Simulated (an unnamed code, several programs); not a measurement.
Mg2TeS, ordered on the zincblende lattice (R3m) with 4 atoms a cell, relaxed with r2SCAN in the unnamed code (plane waves, PAW): the symmetry is R3m (No. 160, trigonal); conventional cell a = 4.275 Å, c = 21.126 Å, 27.86 Å³ an atom. Around S lie 4 Mg at 2.45–2.56 Å; around Te lie 4 Mg at 2.72–2.79 Å; around Mg lie 3 S at 2.56 Å and 1 Te at 2.79 Å; around Mg lie 1 S at 2.45 Å and 3 Te at 2.72 Å. The cell was then scaled with its shape and fractional coordinates held, which makes it stiffer than a relaxed compression. Spin-unpolarised throughout. Whether this structure exists isn't addressed.

```tsv
V (Å³/atom)	E (meV/atom)
26.192	16.24
27.864	0.00
28.700	3.51
29.536	13.34
```

Question: Pass a cubic E = c₀ + c₁u + c₂u² + c₃u³, with u = V − 28.073 Å³, through these points.

Answer: c₀ = 0.23, c₁ = +2.161, c₂ = 5.098, c₃ = -0.3066 (meV and Å³).

Question: Where is the minimum, and what bulk modulus follows?

Answer: dE/du = 0 at u = -0.208, so V₀ = 27.86 Å³. B = V₀ d²E/dV² = 27.86 × (2c₂ + 6c₃u) = 27.86 × 10.579 = 295 meV/Å³, and 1 meV/Å³ is 0.16022 GPa: 47 GPa. A third-order Birch-Murnaghan fit to all five points gives 27.86 Å³ and 47 GPa.

Question: Predict the energy and the pressure at the withheld volume, 27.028 Å³.

Answer: With u = -1.045: E ≈ 3.89 meV and P = −dE/dV ≈ +1.52 GPa. The run gives 3.84 meV and, from its stress, +1.51 GPa.

Cost: 5 of the runs behind this (r2SCAN single point; inputs of 4 atoms) took 19 to 21 s of wall time each (median 20 s), on 2 threads of Arm Neoverse N1. Launch command: `dft run input.yaml --threads 2 --pin off --max-ram 2764MiB --backend cpu --events-out ev --progress --plain --runs-dir out`. The hosts were shared with other jobs. The unnamed code was a development build.
